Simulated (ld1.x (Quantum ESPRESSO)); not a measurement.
# Tungsten: generating and testing a PAW potential, part 2 of 2

Do these settings give a usable potential? It is generated, then checked for transferability, scattering, ghosts and hardness.

ld1.x (Quantum ESPRESSO) 7.5; PBEsol, scalar-relativistic. Earlier steps stand in the parts before.

**3. Testing the new file in other configurations**

Contents of W.test.in:

```
 &input
   title='W', zed=74., rel=1, dft='PBESOL', iswitch=2,
   config='[Xe] 4f14 5d4 6s2 6p0'
 /
 &test
   file_pseudo='W.UPF', nconf=8,
   configts(1)='4f14 5s2 5p6 5d4 6s2 6p0',
   configts(2)='4f14 5s2 5p6 5d4 6s1 6p0',
   configts(3)='4f14 5s2 5p6 5d4 6s0 6p0',
   configts(4)='4f14 5s2 5p6 5d3 6s0 6p0',
   configts(5)='4f14 5s1 5p6 5d4 6s2 6p0',
   configts(6)='4f13 5s2 5p6 5d4 6s2 6p0',
   configts(7)='4f14 5s2 5p6 5d4 6s0 6p2',
   configts(8)='4f14 5s2 5p6 5d3 6s2 6p0'
 /
```

Run with:

```sh
$ ld1.x < W.test.in > W.test.out
```

W.test.out, the pseudopotential blocks, each with the warnings that came before it:

```text
     ---------------------- Testing the pseudopotential ----------------------

     W
     scalar relativistic calculation

     atomic number is 74.00   valence charge is 28.00
     dft =SLA  PW   PSX  PSC   lsd =0 sic =0 latt =0  beta=0.20 tr2=1.0E-14
     mesh =1273 r(mesh) =  99.08072 xmin = -7.00 dx = 0.01250

     n l     nl             e AE (Ry)        e PS (Ry)    De AE-PS (Ry)
     4 3     4F   1(14.00)       -2.44296       -2.44298        0.00001
     1 0     5S   1( 2.00)       -5.81428       -5.81426       -0.00002
     2 1     5P   1( 6.00)       -3.17670       -3.17668       -0.00002
     3 2     5D   1( 4.00)       -0.33160       -0.33159       -0.00001
     2 0     6S   1( 2.00)       -0.42231       -0.42230       -0.00000
     3 1     6P   1( 0.00)       -0.09787       -0.09786       -0.00000

     eps = 3.2E-15  iter = 11

     Etot =  -32275.537659 Ry,  -16137.768830 Ha, -439131.060774 eV
     Etotps = -1299.588680 Ry,    -649.794340 Ha,  -17681.804765 eV

     Ekin =    1282.440608 Ry,     641.220304 Ha,   17448.493367 eV
     Encl =   -2643.360187 Ry,   -1321.680094 Ha,  -35964.747524 eV
     Ehrt =     697.207070 Ry,     348.603535 Ha,    9485.985438 eV
     Ecxc =    -635.876171 Ry,    -317.938085 Ha,   -8651.536046 eV
     (Ecc =    -157.043091 Ry,     -78.521546 Ha,   -2136.680109 eV)

     ---------------------- End of pseudopotential test ----------------------

     ---------------------- Testing the pseudopotential ----------------------

     W
     [...]
     n l     nl             e AE (Ry)        e PS (Ry)    De AE-PS (Ry)
     4 3     4F   1(14.00)       -2.99442       -2.99268       -0.00175
     1 0     5S   1( 2.00)       -6.36615       -6.36572       -0.00043
     2 1     5P   1( 6.00)       -3.73018       -3.73001       -0.00017
     3 2     5D   1( 4.00)       -0.86540       -0.86543        0.00003
     2 0     6S   1( 1.00)       -0.89848       -0.89843       -0.00004
     3 1     6P   1( 0.00)       -0.49824       -0.49824       -0.00001

     eps = 9.9E-16  iter = 15

     Etot =  -32274.881712 Ry,  -16137.440856 Ha, -439122.136149 eV
     Etotps = -1298.932521 Ry,    -649.466260 Ha,  -17672.877265 eV
     dEtot_ae =       0.655948 Ry
     dEtot_ps =       0.656159 Ry,   Delta E=      -0.000211 Ry

     [...]
     ---------------------- End of pseudopotential test ----------------------

     ---------------------- Testing the pseudopotential ----------------------

     W
     [...]
     n l     nl             e AE (Ry)        e PS (Ry)    De AE-PS (Ry)
     4 3     4F   1(14.00)       -3.62544       -3.62049       -0.00495
     1 0     5S   1( 2.00)       -6.99639       -6.99509       -0.00130
     2 1     5P   1( 6.00)       -4.36014       -4.35954       -0.00060
     3 2     5D   1( 4.00)       -1.46302       -1.46299       -0.00003
     2 0     6S   1( 0.00)       -1.41469       -1.41450       -0.00019
     3 1     6P   1( 0.00)       -0.94600       -0.94595       -0.00005

     eps = 4.3E-15  iter = 18

     Etot =  -32273.728137 Ry,  -16136.864069 Ha, -439106.440969 eV
     Etotps = -1297.778680 Ry,    -648.889340 Ha,  -17657.178465 eV
     dEtot_ae =       1.809522 Ry
     dEtot_ps =       1.810000 Ry,   Delta E=      -0.000477 Ry

     [...]
     ---------------------- End of pseudopotential test ----------------------

     ---------------------- Testing the pseudopotential ----------------------

     W
     [...]
     n l     nl             e AE (Ry)        e PS (Ry)    De AE-PS (Ry)
     4 3     4F   1(14.00)       -4.57874       -4.57190       -0.00684  !
     1 0     5S   1( 2.00)       -7.93830       -7.93650       -0.00180
     2 1     5P   1( 6.00)       -5.28153       -5.28063       -0.00090
     3 2     5D   1( 3.00)       -2.28777       -2.28763       -0.00015
     2 0     6S   1( 0.00)       -2.07446       -2.07387       -0.00059
     3 1     6P   1( 0.00)       -1.51670       -1.51667       -0.00002

     eps = 3.6E-16  iter = 19

     Etot =  -32271.861003 Ry,  -16135.930502 Ha, -439081.037319 eV
     Etotps = -1295.911333 Ry,    -647.955666 Ha,  -17631.771905 eV
     dEtot_ae =       3.676656 Ry
     dEtot_ps =       3.677347 Ry,   Delta E=      -0.000691 Ry

     [...]
     ---------------------- End of pseudopotential test ----------------------

     Warning: n=4, l=3 expected 0 nodes, found 1
     ---------------------- Testing the pseudopotential ----------------------

     W
     [...]
     n l     nl             e AE (Ry)        e PS (Ry)    De AE-PS (Ry)
     4 3     4F   1(14.00)       -3.50607       -3.54485        0.03878  !
     1 0     5S   1( 1.00)       -6.78951       -6.77703       -0.01248  !
     2 1     5P   1( 6.00)       -4.09948       -4.10330        0.00382
     3 2     5D   1( 4.00)       -1.09145       -1.09107       -0.00038
     2 0     6S   1( 2.00)       -0.99460       -0.99505        0.00045
     3 1     6P   1( 0.00)       -0.55160       -0.55168        0.00008

     eps = 5.0E-15  iter = 21

     Etot =  -32269.255422 Ry,  -16134.627711 Ha, -439045.586576 eV
     Etotps = -1293.291102 Ry,    -646.645551 Ha,  -17596.121852 eV
     dEtot_ae =       6.282238 Ry
     dEtot_ps =       6.297578 Ry,   Delta E=      -0.015340 Ry

     [...]
     ---------------------- End of pseudopotential test ----------------------

     BEWARE! Errors in PS-KS equations
     Warning: n=1, l=0 expected 0 nodes, found 1
     Warning: n=2, l=0 expected 1 nodes, found 2
     Warning: n=2, l=1 expected 0 nodes, found 1
     ---------------------- Testing the pseudopotential ----------------------

     W
     [...]
     n l     nl             e AE (Ry)        e PS (Ry)    De AE-PS (Ry)
     4 3     4F   1(13.00)       -3.88933       -6.44859        2.55926  !
     1 0     5S   1( 2.00)       -6.88613       -8.52618        1.64005  !
     2 1     5P   1( 6.00)       -4.15834       -6.39723        2.23889  !
     3 2     5D   1( 4.00)       -1.10216       -3.03406        1.93190  !
     2 0     6S   1( 2.00)       -0.99585       -2.43182        1.43597  !
     3 1     6P   1( 0.00)       -0.55249       -0.45864       -0.09384  !

     eps = 7.1E-15  iter = 58

     Etot =  -32272.388943 Ry,  -16136.194472 Ha, -439088.220305 eV
     Etotps = -1297.447171 Ry,    -648.723585 Ha,  -17652.668052 eV
     dEtot_ae =       3.148716 Ry
     dEtot_ps =       2.141509 Ry,   Delta E=       1.007207 Ry

     [...]
     ---------------------- End of pseudopotential test ----------------------

     ---------------------- Testing the pseudopotential ----------------------

     W
     [...]
     n l     nl             e AE (Ry)        e PS (Ry)    De AE-PS (Ry)
     4 3     4F   1(14.00)       -2.66815       -2.66474       -0.00341
     1 0     5S   1( 2.00)       -6.04018       -6.03928       -0.00090
     2 1     5P   1( 6.00)       -3.40245       -3.40203       -0.00041
     3 2     5D   1( 4.00)       -0.52764       -0.52764       -0.00000
     2 0     6S   1( 0.00)       -0.56339       -0.56330       -0.00008
     3 1     6P   1( 2.00)       -0.20261       -0.20260       -0.00001

     eps = 7.0E-15  iter = 20

     Etot =  -32274.851296 Ry,  -16137.425648 Ha, -439121.722328 eV
     Etotps = -1298.902212 Ry,    -649.451106 Ha,  -17672.464888 eV
     dEtot_ae =       0.686363 Ry
     dEtot_ps =       0.686468 Ry,   Delta E=      -0.000105 Ry

     [...]
     ---------------------- End of pseudopotential test ----------------------

     ---------------------- Testing the pseudopotential ----------------------

     W
     [...]
     n l     nl             e AE (Ry)        e PS (Ry)    De AE-PS (Ry)
     4 3     4F   1(14.00)       -3.19888       -3.20081        0.00193
     1 0     5S   1( 2.00)       -6.56484       -6.56564        0.00080
     2 1     5P   1( 6.00)       -3.91467       -3.91522        0.00056
     3 2     5D   1( 3.00)       -0.99568       -0.99589        0.00021
     2 0     6S   1( 2.00)       -0.96921       -0.96927        0.00006
     3 1     6P   1( 0.00)       -0.54250       -0.54257        0.00006

     eps = 2.4E-15  iter = 17

     Etot =  -32274.885480 Ry,  -16137.442740 Ha, -439122.187418 eV
     Etotps = -1298.936482 Ry,    -649.468241 Ha,  -17672.931160 eV
     dEtot_ae =       0.652180 Ry
     dEtot_ps =       0.652198 Ry,   Delta E=      -0.000018 Ry

     [...]
     ---------------------- End of pseudopotential test ----------------------
```

1 test gave no usable energy difference (4f13 5s2 5p6 5d4 6s2 6p0).

Excitation and ionisation energies from 4f14 5s2 5p6 5d4 6s2 6p0, with the error of the potential. A star marks tests that logged a warning.

```tsv
valence configuration	charge	ΔE all-electron (eV)	error AE − PS (meV)
4f14 5s2 5p6 5d4 6s1 6p0	+1	8.925	-2.9
4f14 5s2 5p6 5d4 6s0 6p0	+2	24.620	-6.5
4f14 5s2 5p6 5d3 6s0 6p0	+3	50.023	-9.4
4f14 5s1 5p6 5d4 6s2 6p0 *	+1	85.474	-209
4f14 5s2 5p6 5d4 6s0 6p2	0	9.338	-1.4
4f14 5s2 5p6 5d3 6s2 6p0	+1	8.873	-0.2
```

**4. Scattering by logarithmic derivatives**

Taken from the files of the generation run. The phase is arctan(r·u′/u) with u = r·R, unwrapped, with energies in Ry. A pole is an energy at which the radial function vanishes at the test radius. The pseudo phase is shifted by a multiple of π to meet the all-electron one at the reference energy. Levels narrower than the energy grid can be missing from the poles. The last column is the largest difference on the grid between −1 and +1 Ry.

| channel | radius (bohr) | reference (Ry) | poles AE | poles PS | window around the reference with phases within 0.05 rad (Ry) | largest difference near zero (rad) |
| --- | --- | --- | --- | --- | --- | --- |
| s | 1.99 | -0.42 | -5.52 | -5.98, -5.51 | above -5.9 | 0.009 |
| p | 1.99 | -0.10 | -2.48 | -2.48 | below 3.2 | 0.000 |
| d | 1.99 | -0.33 | 1.74 | 1.74 | the whole range | 0.000 |
| f | 1.99 | -2.44 | -2.40 | -2.40 | the whole range | 0.000 |

Phases (rad) along the scan:

```
E (Ry)    s AE    s PS    d AE    d PS
 -8.00   1.330   4.468   1.384   1.384
 -7.52   1.304   4.440   1.378   1.377
 -7.04   1.258   4.390   1.370   1.370
 -6.56   1.136   4.254   1.361   1.361
 -6.08  -0.048   2.795   1.352   1.352
 -5.60  -1.532  -1.528   1.341   1.341
 -5.12  -1.670  -1.666   1.327   1.327
 -4.64  -1.724  -1.721   1.311   1.311
 -4.16  -1.760  -1.757   1.292   1.292
 -3.68  -1.788  -1.786   1.267   1.267
 -3.20  -1.816  -1.814   1.235   1.235
 -2.72  -1.846  -1.844   1.190   1.190
 -2.24  -1.880  -1.878   1.122   1.122
 -1.76  -1.921  -1.920   1.009   1.009
 -1.28  -1.973  -1.973   0.785   0.785
 -0.80  -2.045  -2.045   0.248   0.248
 -0.32  -2.149  -2.149  -0.645  -0.645
  0.16  -2.312  -2.311  -1.153  -1.153
  0.64  -2.585  -2.580  -1.369  -1.369
  1.12  -3.031  -3.015  -1.482  -1.482
  1.60  -3.565  -3.539  -1.554  -1.554
  2.08  -3.966  -3.939  -1.607  -1.607
  2.56  -4.204  -4.181  -1.650  -1.650
  3.04  -4.348  -4.328  -1.688  -1.688
  3.52  -4.442  -4.423  -1.726  -1.726
  4.00  -4.507  -4.490  -1.766  -1.767
  4.48  -4.556  -4.538  -1.812  -1.814
  4.96  -4.593  -4.576  -1.869  -1.873
```

**5. Cutoff and ghost test in a Bessel basis**

A separate test, outside the generator: the pseudo-atom's Hamiltonian at the reference potential is diagonalised in spherical Bessel functions j_l(qr) that vanish at 20 bohr, with q² up to the cutoff.

All-electron valence levels (Ry): 5s -5.8143, 6s -0.4223, 5p -3.1767, 6p -0.0979, 5d -0.3316, 4f -2.4430. The lowest levels of each channel (Ry) by cutoff; the last column sums, over occupied levels, occupation times the distance from the level at 400 Ry. A positive value at high cutoff is not a bound level.

```
cutoff (Ry)     s #1     s #2     s #3     p #1     p #2     d #1     f #1  Σ f·Δε (mRy)
          8  -5.7033  -0.3489   0.0113  -2.6952  -0.0577  -0.0478   0.1102       40137.3
         15  -5.8097  -0.4002   0.0066  -3.1302  -0.0852  -0.2066   0.1102       36576.5
         25  -5.8139  -0.4203   0.0048  -3.1754  -0.0945  -0.3136   0.1102       35828.4
         40  -5.8143  -1.6321  -0.4217  -3.1764  -0.0978  -0.3314   0.1101       35747.4
         55  -5.8143  -4.9963  -0.4223  -3.1767  -0.0978  -0.3315  -0.8124       22828.8
         90  -5.9587  -5.8143  -0.4223  -3.1767  -0.0979  -0.3316  -2.2363        2893.0
        120  -5.9822  -5.8143  -0.4223  -3.1767  -0.0979  -0.3316  -2.4268         225.5
        180  -5.9856  -5.8143  -0.4223  -3.1767  -0.0979  -0.3317  -2.4408          30.1
        230  -5.9864  -5.8143  -0.4223  -3.1767  -0.0979  -0.3317  -2.4427           3.9
        260  -5.9864  -5.8143  -0.4223  -3.1767  -0.0979  -0.3317  -2.4427           3.5
        400  -5.9864  -5.8143  -0.4223  -3.1767  -0.0979  -0.3317  -2.4430           0.0
```

The sum stays within 10 mRy from 230 Ry and within 1 mRy only somewhere over 300 Ry. The sum leaves out empty levels, which can need more. Ghost test: ghost state, bound below the all-electron valence or empty levels of the same l: s at -81.4 eV.

**6. Results**

This closing draws on all 2 parts.

| quantity | value |
| --- | --- |
| cutoffs for 10 and 1 mRy, occupied levels | 230 Ry and over 300 Ry |
| bound ghosts | s at -81.45 eV |
| largest test error (AE − PS) | -209 meV, for 4f14 5s1 5p6 5d4 6s2 6p0 (one of 2 tests with a warning) (1 test unsolved) |
| largest phase difference near zero energy, channels read | 0.009 rad |
| lowest eigenvalue of the overlap (Bessel basis) | 0.006 (p) |
| density cutoff estimated by the generator | 1175 Ry |

In words: It has a bound ghost (s), a state that the atom doesn't have, and that rules the file out. The overlap operator is nearly singular (0.006). By total energies transferability is fair for so large an energy: the largest error is 209 meV on 85.5 eV, for 4f14 5s1 5p6 5d4 6s2 6p0. That test lies far up in energy; among those under 40 eV, nearer to bonding, the largest error is 6.5 meV. Of the tests 1 gave no usable energy difference, which is a warning in itself. It counts as very hard, with 230 Ry needed at the looser tolerance. The tighter tolerance needs over 300 Ry, and converged work needs a cutoff nearer that. The slowest occupied level is 4f: taken alone it needs 200 Ry to come within 1 mRy, against 40 Ry for 5d. Near zero energy the phases of the channels with partial waves agree within 0.009 rad. The pseudo curves have a pole with no partner nearby in the atom's: s at -5.98 Ry.

The calculation behind this took 2.8 s on one thread of Arm Neoverse V2. The machine was shared with other jobs, which can slow a run.
